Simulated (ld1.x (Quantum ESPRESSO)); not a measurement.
**Changing the settings of a PAW potential for Ho**

One potential is built and tested. Then one design choice at a time is changed, to learn what it costs or gains.

Program: ld1.x (Quantum ESPRESSO) 7.5. Reference atom: BLYP, scalar-relativistic, spherical and spin-unpolarised. All values are calculated.

## 1. Settings

The settings as typed:

```json
{
  "element": "holmium (Ho, Z = 67)",
  "type": "PAW",
  "frozen core": "[Kr] 4d10 4f10",
  "valence charge": "11",
  "reference configuration": "5s2 5p6 5d1.5 6s1.5 6p0",
  "partial waves": "5s (bound): rcut 1.60, rcutus 1.85 bohr; 6s (bound): rcut 1.60, rcutus 1.85 bohr; 5p (bound): rcut 2.25, rcutus 2.60 bohr; 6p (bound, empty): rcut 2.25, rcutus 2.60 bohr; 5d (bound): rcut 1.85, rcutus 2.60 bohr; 5d channel at 0.35 Ry: rcut 1.85, rcutus 2.60 bohr",
  "local potential": "all-electron potential smoothed inside 1.40 bohr (lloc = -2)",
  "core correction": "a·sin(br)/r model core, default radius (core density twice the valence density)",
  "augmentation charge": "BESSEL, radius 1.45 bohr"
}
```

## 2. The first potential

Input file Ho.in:

```
 &input
   title='Ho', zed=67., rel=1, dft='BLYP', iswitch=3,
   config='[Xe] 4f10 5d1.5 6s1.5 6p0',
   nld=3, rlderiv=2.85, eminld=-6.0, emaxld=5.0, deld=0.02
 /
 &inputp
   pseudotype=3, lpaw=.true., tm=.true., lloc=-2, rcloc=1.40,
   nlcc=.true.,
   which_augfun='BESSEL', rmatch_augfun=1.45,
   file_pseudopw='Ho.UPF', file_wfcaegen='ae.wfc', file_wfcncgen='nc.wfc', file_beta='beta', file_chi='chi', file_wfcusgen='us.wfc'
 /
6
5S  1  0   2.00   0.00  1.60  1.85  0.0
6S  2  0   1.50   0.00  1.60  1.85  0.0
5P  2  1   6.00   0.00  2.25  2.60  0.0
6P  3  1   0.00   0.00  2.25  2.60  0.0
5D  3  2   1.50   0.00  1.85  2.60  0.0
5D  3  2   0.00   0.35  1.85  2.60  0.0
 &test
   configts(1)='5s2 5p6 5d1.5 6s1.5 6p0'
 /
```

Launch:

```console
ld1.x < Ho.in > Ho.out
```

Output in Ho.out (without the banner and most projector matrices):

```text
     Program LD1 v.7.5
     --------------------------- All-electron run ----------------------------

     Ho
     scalar relativistic calculation

     atomic number is 67.00
     dft =BLYP   lsd =0 sic =0 latt =0  beta=0.20 tr2=1.0E-14
     Exchange-correlation= BLYP
                           (   1   3   1   3   0   0   0)
     mesh =1265 r(mesh) =  99.01857 a.u. xmin = -7.00 dx = 0.01250
     1 Ry =  13.60569312 eV, c = 137.03599908

     n l     nl                  e(Ry)          e(Ha)          e(eV)
     1 0     1S 1( 2.00)     -4080.1358     -2040.0679    -55513.0761
     2 0     2S 1( 2.00)      -682.8536      -341.4268     -9290.6969
     2 1     2P 1( 6.00)      -604.9758      -302.4879     -8231.1145
     3 0     3S 1( 2.00)      -152.9051       -76.4526     -2080.3799
     3 1     3P 1( 6.00)      -129.1140       -64.5570     -1756.6859
     4 0     4S 1( 2.00)       -30.5751       -15.2875      -415.9949
     4 1     4P 1( 6.00)       -22.7368       -11.3684      -309.3504
     3 2     3D 1(10.00)       -98.9339       -49.4669     -1346.0642
     5 0     5S 1( 2.00)        -3.9317        -1.9658       -53.4929
     5 1     5P 1( 6.00)        -2.0770        -1.0385       -28.2596
     4 2     4D 1(10.00)       -12.1528        -6.0764      -165.3469
     4 3     4F 1(10.00)        -0.6202        -0.3101        -8.4387
     5 2     5D 1( 1.50)        -0.1259        -0.0629        -1.7123
     6 0     6S 1( 1.50)        -0.2956        -0.1478        -4.0214
     6 1     6P 1( 0.00)        -0.0834        -0.0417        -1.1344

     final scf error:  2.0E-15 reached in  23 iterations

     Etot =  -25234.001911 Ry,  -12617.000955 Ha, -343326.086262 eV

     Ekin =   27294.815081 Ry,   13647.407540 Ha,  371364.877837 eV
     Encl =  -61814.137890 Ry,  -30907.068945 Ha, -841024.190796 eV
     Eh   =    9826.813097 Ry,    4913.406549 Ha,  133700.603379 eV
     Exc  =    -541.492199 Ry,    -270.746099 Ha,   -7367.376683 eV

     normalization and overlap integrals

     s(1S/1S) =  1.000000  <r> =   0.0207  <r2> =    0.0006  r(max) =   0.0132
     s(2S/2S) =  1.000000  <r> =   0.0881  <r2> =    0.0092  r(max) =   0.0749
     s(2P/2P) =  1.000000  <r> =   0.0781  <r2> =    0.0074  r(max) =   0.0605
     s(3S/3S) =  1.000000  <r> =   0.2299  <r2> =    0.0604  r(max) =   0.2113
     s(3P/3P) =  1.000000  <r> =   0.2289  <r2> =    0.0607  r(max) =   0.2086
     s(4S/4S) =  1.000000  <r> =   0.5183  <r2> =    0.3032  r(max) =   0.4821
     s(4P/4P) =  1.000000  <r> =   0.5493  <r2> =    0.3432  r(max) =   0.5068
     s(3D/3D) =  1.000000  <r> =   0.2079  <r2> =    0.0507  r(max) =   0.1687
     s(5S/5S) =  1.000000  <r> =   1.2593  <r2> =    1.7861  r(max) =   1.1278
     s(5P/5P) =  1.000000  <r> =   1.4895  <r2> =    2.5285  r(max) =   1.2780
     s(4D/4D) =  1.000000  <r> =   0.5944  <r2> =    0.4101  r(max) =   0.5196
     s(4F/4F) =  1.000000  <r> =   0.7982  <r2> =    0.8469  r(max) =   0.5196
     s(5D/5D) =  1.000000  <r> =   3.0017  <r2> =   11.5410  r(max) =   1.9548
     s(6S/6S) =  1.000000  <r> =   3.8886  <r2> =   17.2989  r(max) =   3.2230
     s(6P/6P) =  1.000000  <r> =   5.8515  <r2> =   40.1262  r(max) =   4.6312

     ------------------------ End of All-electron run ------------------------

     --------------------- Generating PAW atomic setup --------------------

      Generating local potential from pseudized AE potential:
      Matching radius rcloc =   1.4000
      Enforcing V''(0)=0 (lloc=-2)

      Local pseudo, rcloc= 1.412 Estimated cut-off energy=    15.89 Ry

      Computing core charge for nlcc:

       r > 0.98 : true rho core
       r < 0.98 : rho core = a sin(br)/r    a=  23.27  b=   2.69

      Integrated core pseudo-charge :  12.29
      Wfc-us  5S rcutus= 1.859  Estimated cut-off energy=    15.58 Ry
      Wfc-us  6S rcutus= 1.859  Estimated cut-off energy=    30.48 Ry
      Wfc-us  5P rcutus= 2.574  Estimated cut-off energy=    13.06 Ry
      Wfc-us  6P rcutus= 2.574  Estimated cut-off energy=    24.44 Ry
      Wfc-us  5D rcutus= 2.574  Estimated cut-off energy=    17.08 Ry
      Wfc-us  5D rcutus= 2.574  Estimated cut-off energy=    18.91 Ry

     Required augmentation: BESSEL   radius:    1.450000
     Suggested rho cutoff for augmentation:  46.17 Ry

     Estimated PAW energy = -604.147615 Ryd

     The PAW screened D coefficients
     8.82752     3.06734     0.00000     0.00000     0.00000     0.00000
     3.06734     1.04275     0.00000     0.00000     0.00000     0.00000
     0.00000     0.00000    -0.06427     0.92948     0.00000     0.00000
     0.00000     0.00000     0.92948     0.53075     0.00000     0.00000
     0.00000     0.00000     0.00000     0.00000     0.09312     0.08644
     0.00000     0.00000     0.00000     0.00000     0.08644     0.08220

     The PAW descreened D coefficients (US)
     1.20926     0.13449     0.00000     0.00000     0.00000     0.00000
     0.13449    -0.09027     0.00000     0.00000     0.00000     0.00000
     0.00000     0.00000     4.04038    -0.80165     0.00000     0.00000
     0.00000     0.00000    -0.80165    -1.22253     0.00000     0.00000
     0.00000     0.00000     0.00000     0.00000     0.80636     0.72511
     0.00000     0.00000     0.00000     0.00000     0.72511     0.64713

     ------------------- End of pseudopotential generation -------------------

     [... the all-electron block is printed once more ...]


     Computing logarithmic derivative in   2.86216
     Message from routine run_pseudo:
     Warning: convergence not achieved
     Computing logarithmic derivative in   2.86216
     Computing the partial wave expansion
     R is outside the sphere for l=    0 j= 0.00
     R is outside the sphere for l=    0 j= 0.00
     R is outside the sphere for l=    1 j= 0.00
     R is outside the sphere for l=    1 j= 0.00
     R is outside the sphere for l=    2 j= 0.00
     R is outside the sphere for l=    2 j= 0.00

     ---------------------- Testing the pseudopotential ----------------------

     Ho
     scalar relativistic calculation

     atomic number is 67.00   valence charge is 11.00
     dft = SLA  LYP  B88  BLYP   lsd =0 sic =0 latt =0  beta=0.20 tr2=1.0E-14
     mesh =1265 r(mesh) =  99.01857 xmin = -7.00 dx = 0.01250

     n l     nl             e AE (Ry)        e PS (Ry)    De AE-PS (Ry)
     1 0     5S   1( 2.00)       -3.93165       -3.93162       -0.00004
     2 1     5P   1( 6.00)       -2.07704       -2.07701       -0.00003
     3 2     5D   1( 1.50)       -0.12585       -0.12584       -0.00001
     2 0     6S   1( 1.50)       -0.29557       -0.29556       -0.00000
     3 1     6P   1( 0.00)       -0.08338       -0.08338        0.00000

     eps = 1.1E-12  iter =201

     Etot =  -25234.001911 Ry,  -12617.000955 Ha, -343326.086262 eV
     Etotps =  -604.147606 Ry,    -302.073803 Ha,   -8219.846933 eV

     Ekin =     157.045050 Ry,      78.522525 Ha,    2136.706759 eV
     Encl =    -279.017145 Ry,    -139.508572 Ha,   -3796.221645 eV
     Ehrt =      59.316816 Ry,      29.658408 Ha,     807.046396 eV
     Ecxc =    -541.492328 Ry,    -270.746164 Ha,   -7367.378442 eV
     (Ecc =     -23.433351 Ry,     -11.716676 Ha,    -318.826987 eV)

     ---------------------- End of pseudopotential test ----------------------
```

Run time: 15 s. Hardware: 1 thread, shared host. This counts the later configuration tests of the new file too.

Partial waves on a coarse radial grid (AE all-electron, PS pseudo):

```tsv
r (bohr)	5d AE	5d PS	5s AE	5s PS
0.130	0.1564	0.0008	0.2515	0.3033
0.260	-0.0360	0.0065	-0.0034	0.5873
0.390	-0.2208	0.0213	-0.5522	0.8347
0.520	-0.2189	0.0480	-0.3596	1.0317
0.650	-0.1040	0.0879	0.1481	1.1696
0.780	0.0453	0.1404	0.6076	1.2449
0.910	0.1882	0.2030	0.9014	1.2603
1.040	0.3090	0.2720	1.0347	1.2229
1.170	0.4041	0.3428	1.0504	1.1438
1.300	0.4751	0.4105	0.9919	1.0359
1.430	0.5256	0.4707	0.8940	0.9129
1.560	0.5595	0.5200	0.7801	0.7867
1.690	0.5801	0.5564	0.6651	0.6664
1.820	0.5907	0.5796	0.5575	0.5575
1.950	0.5937	0.5905	0.4612	0.4612
2.080	0.5909	0.5914	0.3776	0.3776
2.210	0.5838	0.5850	0.3068	0.3068
2.340	0.5735	0.5742	0.2477	0.2477
2.470	0.5611	0.5611	0.1989	0.1989
2.600	0.5470	0.5470	0.1590	0.1590
2.730	0.5317	0.5317	0.1267	0.1267
2.860	0.5158	0.5158	0.1007	0.1007
2.990	0.4994	0.4994	0.0797	0.0797
3.120	0.4829	0.4829	0.0631	0.0631
3.250	0.4663	0.4663	0.0498	0.0498
3.380	0.4498	0.4498	0.0392	0.0392
```

## 3. Configuration tests

Input file Ho.test.in:

```
 &input
   title='Ho', zed=67., rel=1, dft='BLYP', iswitch=2,
   config='[Xe] 4f10 5d1.5 6s1.5 6p0'
 /
 &test
   file_pseudo='Ho.UPF', nconf=8,
   configts(1)='5s2 5p6 5d1.5 6s1.5 6p0',
   configts(2)='5s2 5p6 5d1 6s2 6p0',
   configts(3)='5s2 5p6 5d1 6s1 6p0',
   configts(4)='5s2 5p6 5d1 6s0 6p0',
   configts(5)='5s2 5p6 5d0 6s2 6p0',
   configts(6)='5s2 5p6 5d1 6s0 6p2',
   configts(7)='5s2 5p6 5d1 6s0 6p1',
   configts(8)='5s2 5p6 5d0 6s2 6p1'
 /
```

Launch:

```console
ld1.x < Ho.test.in > Ho.test.out
```

Ho.test.out, the pseudopotential blocks, each with the warnings that came before it:

```text
     Warning: convergence not achieved
     ---------------------- Testing the pseudopotential ----------------------

     Ho
     scalar relativistic calculation

     atomic number is 67.00   valence charge is 11.00
     dft =SLA  LYP  B88  BLYP   lsd =0 sic =0 latt =0  beta=0.20 tr2=1.0E-14
     mesh =1265 r(mesh) =  99.01857 xmin = -7.00 dx = 0.01250

     n l     nl             e AE (Ry)        e PS (Ry)    De AE-PS (Ry)
     1 0     5S   1( 2.00)       -3.93165       -3.93162       -0.00004
     2 1     5P   1( 6.00)       -2.07704       -2.07701       -0.00003
     3 2     5D   1( 1.50)       -0.12585       -0.12584       -0.00001
     2 0     6S   1( 1.50)       -0.29557       -0.29556       -0.00000
     3 1     6P   1( 0.00)       -0.08338       -0.08338        0.00000

     eps = 5.8E-13  iter =201

     Etot =  -25234.001911 Ry,  -12617.000955 Ha, -343326.086265 eV
     Etotps =  -604.147606 Ry,    -302.073803 Ha,   -8219.846933 eV

     Ekin =     157.045050 Ry,      78.522525 Ha,    2136.706759 eV
     Encl =    -279.017145 Ry,    -139.508572 Ha,   -3796.221645 eV
     Ehrt =      59.316816 Ry,      29.658408 Ha,     807.046396 eV
     Ecxc =    -541.492328 Ry,    -270.746164 Ha,   -7367.378442 eV
     (Ecc =     -23.433351 Ry,     -11.716676 Ha,    -318.826987 eV)

     ---------------------- End of pseudopotential test ----------------------

     ---------------------- Testing the pseudopotential ----------------------

     Ho
     [...]
     n l     nl             e AE (Ry)        e PS (Ry)    De AE-PS (Ry)
     1 0     5S   1( 2.00)       -3.98197       -3.98405        0.00207
     2 1     5P   1( 6.00)       -2.12389       -2.12550        0.00162
     3 2     5D   1( 1.00)       -0.15132       -0.15178        0.00045
     2 0     6S   1( 2.00)       -0.30887       -0.30895        0.00008
     3 1     6P   1( 0.00)       -0.08809       -0.08809       -0.00001

     eps = 6.5E-15  iter = 81

     Etot =  -25234.083761 Ry,  -12617.041881 Ha, -343327.199892 eV
     Etotps =  -604.229466 Ry,    -302.114733 Ha,   -8220.960686 eV
     dEtot_ae =      -0.081850 Ry
     dEtot_ps =      -0.081859 Ry,   Delta E=       0.000009 Ry

     [...]
     ---------------------- End of pseudopotential test ----------------------

     Warning: convergence not achieved
     ---------------------- Testing the pseudopotential ----------------------

     Ho
     [...]
     n l     nl             e AE (Ry)        e PS (Ry)    De AE-PS (Ry)
     1 0     5S   1( 2.00)       -4.46493       -4.46925        0.00432
     2 1     5P   1( 6.00)       -2.60581       -2.60929        0.00348
     3 2     5D   1( 1.00)       -0.59765       -0.59921        0.00156
     2 0     6S   1( 1.00)       -0.71181       -0.71244        0.00063
     3 1     6P   1( 0.00)       -0.42931       -0.42988        0.00057

     eps = 2.2E-12  iter =201

     Etot =  -25233.578543 Ry,  -12616.789272 Ha, -343320.326057 eV
     Etotps =  -603.723775 Ry,    -301.861887 Ha,   -8214.080413 eV
     dEtot_ae =       0.423367 Ry
     dEtot_ps =       0.423831 Ry,   Delta E=      -0.000464 Ry

     [...]
     ---------------------- End of pseudopotential test ----------------------

     Warning: convergence not achieved
     ---------------------- Testing the pseudopotential ----------------------

     Ho
     [...]
     n l     nl             e AE (Ry)        e PS (Ry)    De AE-PS (Ry)
     1 0     5S   1( 2.00)       -5.03335       -5.04296        0.00962  !
     2 1     5P   1( 6.00)       -3.17036       -3.17827        0.00791  !
     3 2     5D   1( 1.00)       -1.11550       -1.11972        0.00422
     2 0     6S   1( 0.00)       -1.16379       -1.16600        0.00221
     3 1     6P   1( 0.00)       -0.82086       -0.82318        0.00232

     eps = 1.9E-12  iter =201

     Etot =  -25232.644408 Ry,  -12616.322204 Ha, -343307.616491 eV
     Etotps =  -602.788060 Ry,    -301.394030 Ha,   -8201.349365 eV
     dEtot_ae =       1.357503 Ry
     dEtot_ps =       1.359546 Ry,   Delta E=      -0.002043 Ry

     [...]
     ---------------------- End of pseudopotential test ----------------------

     ---------------------- Testing the pseudopotential ----------------------

     Ho
     [...]
     n l     nl             e AE (Ry)        e PS (Ry)    De AE-PS (Ry)
     1 0     5S   1( 2.00)       -4.63004       -4.64090        0.01086  !
     2 1     5P   1( 6.00)       -2.75994       -2.76877        0.00883  !
     3 2     5D   1( 0.00)       -0.69979       -0.70390        0.00410
     2 0     6S   1( 2.00)       -0.77059       -0.77216        0.00157
     3 1     6P   1( 0.00)       -0.46685       -0.46846        0.00161

     eps = 5.1E-15  iter =121

     Etot =  -25233.671655 Ry,  -12616.835828 Ha, -343321.592905 eV
     Etotps =  -603.815375 Ry,    -301.907687 Ha,   -8215.326689 eV
     dEtot_ae =       0.330256 Ry
     dEtot_ps =       0.332232 Ry,   Delta E=      -0.001976 Ry

     [...]
     ---------------------- End of pseudopotential test ----------------------

     Warning: convergence not achieved
     ---------------------- Testing the pseudopotential ----------------------

     Ho
     [...]
     n l     nl             e AE (Ry)        e PS (Ry)    De AE-PS (Ry)
     1 0     5S   1( 2.00)       -4.17663       -4.17754        0.00091
     2 1     5P   1( 6.00)       -2.31628       -2.31646        0.00018
     3 2     5D   1( 1.00)       -0.30378       -0.30385        0.00007
     2 0     6S   1( 0.00)       -0.42177       -0.42144       -0.00033
     3 1     6P   1( 2.00)       -0.16603       -0.16635        0.00032

     eps = 1.1E-12  iter =201

     Etot =  -25233.606223 Ry,  -12616.803112 Ha, -343320.702663 eV
     Etotps =  -603.752346 Ry,    -301.876173 Ha,   -8214.469148 eV
     dEtot_ae =       0.395687 Ry
     dEtot_ps =       0.395260 Ry,   Delta E=       0.000428 Ry

     [...]
     ---------------------- End of pseudopotential test ----------------------

     Warning: convergence not achieved
     ---------------------- Testing the pseudopotential ----------------------

     Ho
     [...]
     n l     nl             e AE (Ry)        e PS (Ry)    De AE-PS (Ry)
     1 0     5S   1( 2.00)       -4.56223       -4.56603        0.00381
     2 1     5P   1( 6.00)       -2.70137       -2.70414        0.00277
     3 2     5D   1( 1.00)       -0.67453       -0.67597        0.00144
     2 0     6S   1( 0.00)       -0.76844       -0.76899        0.00055
     3 1     6P   1( 1.00)       -0.47450       -0.47548        0.00098

     eps = 3.2E-13  iter =201

     Etot =  -25233.290523 Ry,  -12616.645261 Ha, -343316.407339 eV
     Etotps =  -603.435909 Ry,    -301.717954 Ha,   -8210.163793 eV
     dEtot_ae =       0.711388 Ry
     dEtot_ps =       0.711698 Ry,   Delta E=      -0.000310 Ry

     [...]
     ---------------------- End of pseudopotential test ----------------------

     ---------------------- Testing the pseudopotential ----------------------

     Ho
     [...]
     n l     nl             e AE (Ry)        e PS (Ry)    De AE-PS (Ry)
     1 0     5S   1( 2.00)       -4.22148       -4.22734        0.00586  !
     2 1     5P   1( 6.00)       -2.35239       -2.35685        0.00445
     3 2     5D   1( 0.00)       -0.30824       -0.30994        0.00171
     2 0     6S   1( 2.00)       -0.40780       -0.40796        0.00016
     3 1     6P   1( 1.00)       -0.14669       -0.14728        0.00059

     eps = 1.0E-14  iter = 45

     Etot =  -25233.973499 Ry,  -12616.986749 Ha, -343325.699698 eV
     Etotps =  -604.118394 Ry,    -302.059197 Ha,   -8219.449479 eV
     dEtot_ae =       0.028412 Ry
     dEtot_ps =       0.029212 Ry,   Delta E=      -0.000800 Ry

     [...]
     ---------------------- End of pseudopotential test ----------------------
```

The tests as a table, with energies relative to 5s2 5p6 5d1.5 6s1.5 6p0. A star marks tests that logged a warning. The frozen-core shift comes from a second all-electron run, not shown, with the core orbitals held at their reference shape; it is that run's ΔE less the relaxed one.

| valence configuration | charge | ΔE all-electron (eV) | error AE − PS (meV) | frozen-core shift (meV) |
| --- | --- | --- | --- | --- |
| 5s2 5p6 5d1 6s2 6p0 | 0 | -1.114 | +0.1 | 0.0 |
| 5s2 5p6 5d1 6s1 6p0 * | +1 | 5.760 | -6.3 | +7.0 |
| 5s2 5p6 5d1 6s0 6p0 * | +2 | 18.470 | -28 | +31 |
| 5s2 5p6 5d0 6s2 6p0 | +1 | 4.493 | -27 | +34 |
| 5s2 5p6 5d1 6s0 6p2 * | 0 | 5.384 | +5.8 | +8.6 |
| 5s2 5p6 5d1 6s0 6p1 * | +1 | 9.679 | -4.2 | +14 |
| 5s2 5p6 5d0 6s2 6p1 | 0 | 0.387 | -11 | +24 |

## 4. Scattering by logarithmic derivatives

Taken from the files of the generation run. The phase is arctan(r·u′/u) with u = r·R, unwrapped, with energies in Ry. A pole is an energy at which the radial function vanishes at the test radius. The pseudo phase is shifted by a multiple of π to meet the all-electron one at the reference energy. Levels narrower than the energy grid can be missing from the poles. Left out: p, where the overlap operator is not positive , so their phases aren't trusted. The last column is the largest difference on the grid between −1 and +1 Ry.

| channel | radius (bohr) | reference (Ry) | poles AE | poles PS | window around the reference with phases within 0.05 rad (Ry) | largest difference near zero (rad) |
| --- | --- | --- | --- | --- | --- | --- |
| s | 2.86 | -0.30 | -3.89, 2.44 | -3.89, 2.36 | below 3.8 | 0.002 |
| d | 2.86 | -0.13 | 0.66 | 0.66 | below 2.6 | 0.000 |

Phases (rad) along the scan:

```tsv
E (Ry)	s AE	s PS	d AE	d PS
-6.00	1.412	1.412	1.426	1.426
-5.48	1.402	1.402	1.419	1.419
-4.96	1.387	1.387	1.411	1.411
-4.44	1.359	1.359	1.401	1.401
-3.92	-1.467	-1.466	1.390	1.389
-3.40	-1.758	-1.758	1.375	1.375
-2.88	-1.794	-1.794	1.356	1.356
-2.36	-1.831	-1.831	1.330	1.330
-1.84	-1.882	-1.882	1.290	1.290
-1.32	-1.967	-1.967	1.221	1.220
-0.80	-2.140	-2.141	1.051	1.050
-0.28	-2.643	-2.643	0.105	0.105
0.24	-3.810	-3.812	-1.351	-1.351
0.76	-4.361	-4.363	-1.601	-1.601
1.28	-4.548	-4.552	-1.720	-1.720
1.80	-4.641	-4.646	-1.836	-1.839
2.32	-4.701	-4.708	-2.034	-2.051
2.84	-4.746	-4.759	-2.626	-2.755
3.36	-4.787	-4.812	-3.894	-4.048
3.88	-4.830	-4.886	-4.362	-4.436
4.40	-4.884	-5.059	-4.522	-4.575
4.92	-4.965	-6.434	-4.602	-4.652
```

## 5. Cutoff and ghost test in a Bessel basis

A separate test, outside the generator: the pseudo-atom's Hamiltonian at the reference potential is diagonalised in spherical Bessel functions j_l(qr) that vanish at 20 bohr, with q² up to the cutoff.

No cutoffs are read. The overlap operator is not positive in p (lowest eigenvalue -0.174), so the test is not defined there. The ghost test is not conclusive.

[end of part 1 of 2]
